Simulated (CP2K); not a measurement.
# PBE/DZVP-MOLOPT-SR-GTH (core potential) run of WO3 (tungsten trioxide)

What is the vertical singlet–triplet gap of WO3 (tungsten trioxide) at PBE/DZVP-MOLOPT-SR-GTH (core potential)? 

Program for the calculation: CP2K 2026.2.

1 further run of the same task is left out (set aside as unsound or not needed).

**1. The structure to begin with**

WO3 has 4 atoms, charge 0, and is taken as a singlet. As SMILES, `[O]=[W](=[O])=[O]`. The shape is that of a PBE0-D4/def2-TZVP optimisation.

Bond lengths: O1–W2 1.716 Å, W2–O3 1.716 Å, W2–O4 1.716 Å. Angles: O1–W2–O3 107.5°, O1–W2–O4 107.5°, O3–W2–O4 107.5°.

**2. A single-point energy at PBE/DZVP-MOLOPT-SR-GTH (core potential)**

The input, run.inp:

```
&GLOBAL
  PROJECT_NAME run
  RUN_TYPE ENERGY
  PRINT_LEVEL MEDIUM
&END GLOBAL

&FORCE_EVAL
  METHOD Quickstep
  &DFT
    BASIS_SET_FILE_NAME BASIS_MOLOPT
    POTENTIAL_FILE_NAME GTH_POTENTIALS
    # Quickstep
    &QS
      METHOD GPW
      EPS_DEFAULT 1.0E-10
    &END QS
    &MGRID
      CUTOFF 400
      REL_CUTOFF 50
      NGRIDS 4
    &END MGRID
    &POISSON
      PERIODIC NONE
      POISSON_SOLVER MULTIPOLE
    &END POISSON
    &SCF
      SCF_GUESS ATOMIC
      EPS_SCF 1.0E-06
      MAX_SCF 100
      ADDED_MOS 5
      &DIAGONALIZATION
        ALGORITHM STANDARD
      &END DIAGONALIZATION
      &MIXING
        METHOD PULAY_MIXING
        ALPHA 0.3
        NBUFFER 4
      &END MIXING
    &END SCF
    &XC
      &XC_FUNCTIONAL PBE
      &END XC_FUNCTIONAL
    &END XC
    # extra output
    &PRINT
      &MOMENTS
        PERIODIC F
        REFERENCE COM
        MAX_MOMENT 1
      &END MOMENTS
      &MO ON
        ENERGIES T
        OCCUPATION_NUMBERS T
        NDIGITS 6
        &EACH
          QS_SCF 0
        &END EACH
        ADD_LAST NUMERIC
      &END MO
      &HIRSHFELD OFF
      &END HIRSHFELD
    &END PRINT
  &END DFT
  # atoms, cell and kinds
  &SUBSYS
    # vacuum box
    &CELL
      ABC 8.5 9.2 9.6
      PERIODIC NONE
    &END CELL
    &COORD
      O      3.682750     4.886100     6.115650
      W      3.553850     4.337200     4.495450
      O      4.991950     3.477600     4.126750
      O      3.508050     5.722400     3.484350
    &END COORD
    &KIND O
      BASIS_SET DZVP-MOLOPT-SR-GTH-q6
      POTENTIAL GTH-PBE-q6
    &END KIND
    &KIND W
      BASIS_SET DZVP-MOLOPT-SR-GTH-q14
      POTENTIAL GTH-PBE-q14
    &END KIND
  &END SUBSYS
&END FORCE_EVAL
```

Command:

```bash
OMP_NUM_THREADS=1 cp2k.psmp -i run.inp -o run.out
```

Log (excerpt; [...] marks lines left out):

```text
CP2K| version string:                                       CP2K version 2026.2
[...]
 GLOBAL| Method name                                                        CP2K
[...]
 GLOBAL| Run type                                                         ENERGY
[...]
 DFT| Spin restricted Kohn-Sham (RKS) calculation                            RKS
 DFT| Multiplicity                                                             1
[...]
 DFT| Charge                                                                   0
[...]
 FUNCTIONAL| PBE:
 QS| Method:                                                                 GPW
[...]
 QS| Density cutoff [a.u.]:                                                200.0
[...]
 QS| Relative density cutoff [a.u.]:                                        25.0
[...]
                             - Atoms:                                          4
[...]
                             - Spherical basis functions:                     65
[...]
 Number of electrons:                                                         32
[...]
     1 NoMix/Diag. 0.30E+00    1.0     1.82184487      -116.2380482255 -1.16E+02
[...]
    27 Pulay/Diag. 0.30E+00    1.0     0.00000024      -116.3015126869 -3.91E-06
  *** SCF run converged in    27 steps ***
[...]
  Overlap energy of the core charge distribution:               0.00000352194119
  Self energy of the core charge distribution:               -226.96858269566351
  Core Hamiltonian energy:                                     57.39638572377410
  Hartree energy:                                              71.32662829881002
  Exchange-correlation energy:                                -18.05594753571564
  Total energy:                                              -116.30151268685384
[...]
                     Mulliken Population Analysis
 #  Atom  Element  Kind  Atomic population                           Net charge
       1     O        1          6.306247                             -0.306247
       2     W        2         13.077780                              0.922220
       3     O        1          6.308251                             -0.308251
       4     O        1          6.307722                             -0.307722
 # Total charge                             32.000000                  0.000000
[...]
  Dipole moment [Debye]
    X= -0.4336160E+01 Y= -0.3073802E+01 Z= -0.6858627E+00  Total=      5.3591925
 ENERGY| Total FORCE_EVAL ( QS ) energy [hartree]           -116.301512686853840
[...]
```

It took 27 s on 1 thread of Arm Neoverse V1, shared host; peak memory 0.91 GiB.

**3. The triplet**

The input, qs.inp:

```
&GLOBAL
    PROJECT_NAME qs
    RUN_TYPE ENERGY
    PRINT_LEVEL MEDIUM
&END GLOBAL

&FORCE_EVAL
    METHOD Quickstep
    &DFT
        BASIS_SET_FILE_NAME BASIS_MOLOPT
        POTENTIAL_FILE_NAME GTH_POTENTIALS
        CHARGE 0
        MULTIPLICITY 3
        UKS T
        &QS
            METHOD GPW
            EPS_DEFAULT 1.0E-10
        &END QS
        &MGRID
            CUTOFF 400
            REL_CUTOFF 50
            NGRIDS 4
        &END MGRID
        &POISSON
            PERIODIC NONE
            POISSON_SOLVER MULTIPOLE
        &END POISSON
        &SCF
            SCF_GUESS ATOMIC
            EPS_SCF 1.0E-06
            MAX_SCF 30
            &OT ON
                MINIMIZER DIIS
                PRECONDITIONER FULL_SINGLE_INVERSE
            &END OT
            &OUTER_SCF
                EPS_SCF 1.0E-06
                MAX_SCF 10
            &END OUTER_SCF
        &END SCF
        &XC
            &XC_FUNCTIONAL PBE
            &END XC_FUNCTIONAL
        &END XC
        &PRINT
            &MOMENTS
                PERIODIC F
                REFERENCE COM
                MAX_MOMENT 1
            &END MOMENTS
            &MO_CUBES
                NLUMO 3
                NHOMO -1
                WRITE_CUBE F
            &END MO_CUBES
            &HIRSHFELD OFF
            &END HIRSHFELD
        &END PRINT
    &END DFT
    &SUBSYS
        &CELL
            ABC [angstrom] 8.5 9.2 9.6
            PERIODIC NONE
        &END CELL
        &COORD
            O     -0.237500     0.265200     1.555000
            W     -0.366400    -0.283700    -0.065200
            O      1.071700    -1.143300    -0.433900
            O     -0.412200     1.101500    -1.076300
        &END COORD
        &TOPOLOGY
            &CENTER_COORDINATES
            &END CENTER_COORDINATES
        &END TOPOLOGY
        &KIND O
            BASIS_SET DZVP-MOLOPT-SR-GTH-q6
            POTENTIAL GTH-PBE-q6
        &END KIND
        &KIND W
            BASIS_SET DZVP-MOLOPT-SR-GTH-q14
            POTENTIAL GTH-PBE-q14
        &END KIND
    &END SUBSYS
&END FORCE_EVAL
```

Command:

```bash
OMP_NUM_THREADS=1 cp2k.psmp qs.inp > qs.out
```

Log (excerpt; [...] marks lines left out):

```text
CP2K| version string:                                       CP2K version 2026.2
[...]
 GLOBAL| Method name                                                        CP2K
[...]
 GLOBAL| Run type                                                         ENERGY
[...]
 DFT| Spin unrestricted (spin-polarized) Kohn-Sham calculation               UKS
 DFT| Multiplicity                                                             3
[...]
 DFT| Charge                                                                   0
[...]
 FUNCTIONAL| PBE:
 QS| Method:                                                                 GPW
[...]
 QS| Density cutoff [a.u.]:                                                200.0
[...]
 QS| Relative density cutoff [a.u.]:                                        25.0
[...]
                             - Atoms:                                          4
[...]
                             - Spherical basis functions:                     65
[...]
 Number of electrons:                                                         17
[...]
     1 OT DIIS     0.80E-01    1.5     0.12760461      -113.1572779022 -1.13E+02
[...]
    14 OT DIIS     0.80E-01    1.6     0.00000081      -116.2325951545 -3.03E-10
  *** SCF run converged in    14 steps ***
[...]
  Overlap energy of the core charge distribution:               0.00000352194119
  Self energy of the core charge distribution:               -226.96858269566351
  Core Hamiltonian energy:                                     57.42811264026405
  Hartree energy:                                              71.31163967946118
  Exchange-correlation energy:                                -18.00376830047867
  Total energy:                                              -116.23259515447579
[...]
                     Mulliken Population Analysis
 #  Atom  Element  Kind  Atomic population (alpha,beta) Net charge  Spin moment
       1     O        1         3.312249     2.932210    -0.244459     0.380040
       2     W        2         7.059435     6.210721     0.729845     0.848714
       3     O        1         3.314713     2.926642    -0.241354     0.388071
       4     O        1         3.313603     2.930428    -0.244031     0.383175
 # Total charge and spin       17.000000    15.000000     0.000000     2.000000
[...]
 HOMO - LUMO gap [eV] :    0.477193
 ENERGY| Total FORCE_EVAL ( QS ) energy [hartree]           -116.232595154475788
[...]
```

Run time: 2.8 min. Hardware: 1 thread of Arm Neoverse V1, shared host; peak memory 0.84 GiB.

**4. Outcome**

Level: PBE/DZVP-MOLOPT-SR-GTH (core potential).

| quantity | value |
| --- | --- |
| singlet: total energy | -116.30151 Eh |
| singlet: dipole moment | 5.36 D |
| singlet: HOMO energy | -7.25 eV |
| singlet: LUMO energy | -5.49 eV |
| singlet: HOMO–LUMO gap | 1.77 eV |
| triplet: total energy | -116.23260 Eh |
| triplet: dipole moment | 2.09 D |
| triplet: HOMO energy (highest over α and β) | -5.62 eV |
| triplet: ⟨S²⟩ | 2.011 |
| vertical energy of the triplet above the singlet | 1.875 eV |

What this shows: At this shape the triplet lies 1.88 eV (181 kJ/mol) above the singlet.
